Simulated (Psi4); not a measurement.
**C2H3ClSi (SMILES ClC1=C[SiH2]1) at SVWN5/def2-SVP**

What is the energy change on altering one bond length of C2H3ClSi at SVWN5/def2-SVP? 

The results are computed with Psi4 1.11.

## 1. The system as given

The species is C2H3ClSi (7 atoms), meant as a singlet with charge 0. As SMILES, `ClC1=C[SiH2]1`. Geometry: relaxed at PBE0-D4/def2-TZVP.

Bond lengths: Cl1–C2 1.700 Å, C2–C3 1.327 Å, C2–Si4 1.804 Å, C3–Si4 1.819 Å, C3–H5 1.082 Å, Si4–H6 1.482 Å, Si4–H7 1.482 Å. Some angles: Cl1–C2–C3 135.8°, Cl1–C2–Si4 155.1°, C3–C2–Si4 69.2°, C2–C3–Si4 67.9°, C2–Si4–C3 43.0°, C2–C3–H5 137.0°, Si4–C3–H5 155.1°, C2–Si4–H6 121.6°, C2–Si4–H7 121.6°, C3–Si4–H6 121.6°.

## 2. The energy at SVWN5/def2-SVP

c2h3clsi.dat reads:

```
memory 1.6 GB

molecule {
  0 1
  Cl    -2.20946778    -4.33370892     0.77762230
  C     -0.67652195    -1.54938645     0.30840330
  C      1.58132282    -0.62360962     0.88193518
  Si    -0.35130009     1.64708529    -0.82940080
  H      3.26450188    -1.27329746     1.84361681
  H     -1.58321255     3.80080615     0.47016386
  H      0.09032891     2.20379861    -3.53870114
  units bohr
  symmetry c1
}

set globals {
  basis                def2-SVP
  reference            rks
  puream               true
  e_convergence        1e-09
  d_convergence        1e-08
  scf_type             pk
  dft_radial_points    99
  dft_spherical_points 590
}

E, wfn = energy("scf", dft_functional={"name": "SVWN5", "x_functionals": {"LDA_X": {}}, "c_functionals": {"LDA_C_VWN": {}}}, return_wfn=True)
oeprop(wfn, "LOWDIN_CHARGES", "DIPOLE", "MAYER_INDICES")
```

On the command line:

```
$ psi4 -n 1 c2h3clsi.dat c2h3clsi.out
```

c2h3clsi.out, shortened:

```text
[...]
  Running in c1 symmetry.
[...]
  Nuclear repulsion =  179.922318783884947
[...]
  Multiplicity = 1
[...]
  Nalpha       = 23
  Nbeta        = 23
[...]
    Number of basis functions: 79
[...]
   @RKS iter   1:  -823.44480651284141    5.03706e-01   1.20855e-02 DIIS/ADIIS
[...]
   @RKS iter  12:  -823.97391532639847   -8.86757e-12   7.64079e-09 DIIS
[...]
    Orbital Energies [Eh]
    ---------------------
    Doubly Occupied:
       1A   -100.287113     2A    -65.116191     3A     -9.845423
       4A     -9.805341     5A     -9.150680     6A     -7.017742
       7A     -7.006642     8A     -7.004999     9A     -5.037217
      10A     -3.482043    11A     -3.481471    12A     -3.479994
      13A     -0.804579    14A     -0.716901    15A     -0.494347
      16A     -0.473941    17A     -0.428361    18A     -0.360189
      19A     -0.346549    20A     -0.311534    21A     -0.274027
      22A     -0.246167    23A     -0.241013
[...]
  @RKS Final Energy:  -823.97391532639847
   => Energetics <=
    Nuclear Repulsion Energy =            179.9223187838849469
    One-Electron Energy =               -1497.7759770717468655
    Two-Electron Energy =                 551.5535052154048117
    DFT Exchange-Correlation Energy =     -57.6737622539413408
    Empirical Dispersion Energy =           0.0000000000000000
    VV10 Nonlocal Energy =                  0.0000000000000000
    Total Energy =                       -823.9739153263984690
[...]
 Multipole Moments:
 ------------------------------------------------------------------------------------
     Multipole            Electronic (a.u.)      Nuclear  (a.u.)        Total (a.u.)
 ------------------------------------------------------------------------------------
 L = 1.  Multiply by 2.5417464519 to convert [e a0] to [Debye]
 Dipole X            :         -2.5489676            2.7853499            0.2363823
 Dipole Y            :         -5.6541659            5.8962282            0.2420623
 Dipole Z            :          1.1884889           -1.1862244            0.0022645
 Magnitude           :                                                    0.3383428
[...]
```

Run time: 7.8 s. Hardware: 1 thread of Intel Xeon Platinum 8488C (Sapphire Rapids), shared host; peak memory 0.48 GiB.

## 3. The distorted shape, same level

c2h3clsi.xyz reads:

```xyz
7
C2H3ClSi
Cl    -1.881732    -2.018271     0.004396
C     -1.070532    -0.544871    -0.243904
C      0.124268    -0.054971     0.059596
Si    -0.898432     1.146629    -0.846004
H      1.727500    -0.673800     0.975600
H     -1.550332     2.286329    -0.158304
H     -0.664732     1.441229    -2.279704
```

calc.py reads:

```python
import psi4

psi4.set_memory(1600000000)
psi4.set_num_threads(1)
psi4.set_output_file('psi4.out', False)

with open('c2h3clsi.xyz') as f:
    atoms = ''.join(f.readlines()[2:])
geom = psi4.geometry('0 1\n' + atoms + 'symmetry c1\nno_reorient\nno_com')

options = {'basis': 'def2-SVP', 'puream': True, 'e_convergence': 1e-09, 'd_convergence': 1e-08, 'scf_type': 'pk', 'dft_radial_points': 99, 'dft_spherical_points': 590}
psi4.set_options(options)

result, w = psi4.energy('scf', dft_functional={"name": "SVWN5", "x_functionals": {"LDA_X": {}}, "c_functionals": {"LDA_C_VWN": {}}}, molecule=geom, return_wfn=True)
psi4.oeprop(w, 'MULLIKEN_CHARGES', 'DIPOLE', 'MAYER_INDICES')
print(f'total energy {result:.8f} hartree = {result * 27.211386:.5f} eV')
```

On the command line:

```
$ python calc.py
```

psi4.out, shortened:

```text
[...]
  Running in c1 symmetry.
[...]
  Nuclear repulsion =  177.189739206301880
[...]
  Multiplicity = 1
[...]
  Nalpha       = 23
  Nbeta        = 23
[...]
    Number of basis functions: 79
[...]
   @RKS iter   1:  -823.21696966717116    5.63933e-01   1.24957e-02 DIIS/ADIIS
[...]
   @RKS iter  14:  -823.85586824252516   -4.20641e-12   3.53212e-09 DIIS
[...]
  @RKS Final Energy:  -823.85586824252516
   => Energetics <=
    Nuclear Repulsion Energy =            177.1897392063018799
    One-Electron Energy =               -1492.0087069826897732
    Two-Electron Energy =                 548.4721792400142704
    DFT Exchange-Correlation Energy =     -57.5090797061516241
    Empirical Dispersion Energy =           0.0000000000000000
    VV10 Nonlocal Energy =                  0.0000000000000000
    Total Energy =                       -823.8558682425251618
[...]
 Multipole Moments:
 ------------------------------------------------------------------------------------
     Multipole            Electronic (a.u.)      Nuclear  (a.u.)        Total (a.u.)
 ------------------------------------------------------------------------------------
 L = 1.  Multiply by 2.5417464519 to convert [e a0] to [Debye]
 Dipole X            :         95.7606175          -95.8707952           -0.1101778
 Dipole Y            :         35.8752831          -35.5326999            0.3425832
 Dipole Z            :         26.9116499          -27.0940995           -0.1824496
 Magnitude           :                                                    0.4034728
[...]
  Mulliken Charges: (a.u.)
   Center  Symbol    Alpha    Beta     Spin     Total
       1    CL     8.51242  8.51242  0.00000 -0.02483
       2     C     3.01812  3.01812  0.00000 -0.03623
       3     C     3.07620  3.07620  0.00000 -0.15241
       4    SI     6.89735  6.89735  0.00000  0.20530
       5     H     0.47611  0.47611  0.00000  0.04779
       6     H     0.50990  0.50990  0.00000 -0.01980
       7     H     0.50990  0.50990  0.00000 -0.01981
   Total alpha = 23.00000, Total beta = 23.00000, Total charge = -0.00000
  Mayer Bond Indices:
[...]
```

Standard output:

```text
total energy -823.85586824 hartree = -22418.26004 eV
```

It took 9 s on 1 thread of Intel Xeon Platinum 8488C (Sapphire Rapids), shared host; peak memory 0.47 GiB.

## 4. Results

Level: SVWN5/def2-SVP.

```
                                                         quantity          value
                                        first shape: total energy  -823.97392 Eh
                                       first shape: dipole moment         0.86 D
                                         first shape: HOMO energy       -6.56 eV
                                         first shape: LUMO energy       -1.43 eV
                                       first shape: HOMO–LUMO gap        5.13 eV
                                    distorted shape: total energy  -823.85587 Eh
                                   distorted shape: dipole moment         1.03 D
                                     distorted shape: HOMO energy       -6.58 eV
                                     distorted shape: LUMO energy       -3.36 eV
                                   distorted shape: HOMO–LUMO gap        3.22 eV
energy change with the C3–H5 bond stretched from 1.082 to 1.947 Å       3.212 eV
```

**Reading.** One bond (distorted shape) is far stretched, which a spin-restricted single reference describes badly; a broken-symmetry solution may lie lower. With the C3–H5 bond stretched from 1.082 to 1.947 Å the energy rises by 3.21 eV (310 kJ/mol). The first shape isn't relaxed at this level, so the change isn't measured from a minimum. A restricted reference can't describe the breaking bond well at this length. Mulliken charges (distorted shape) run from -0.15 on C3 to +0.21 on Si4.
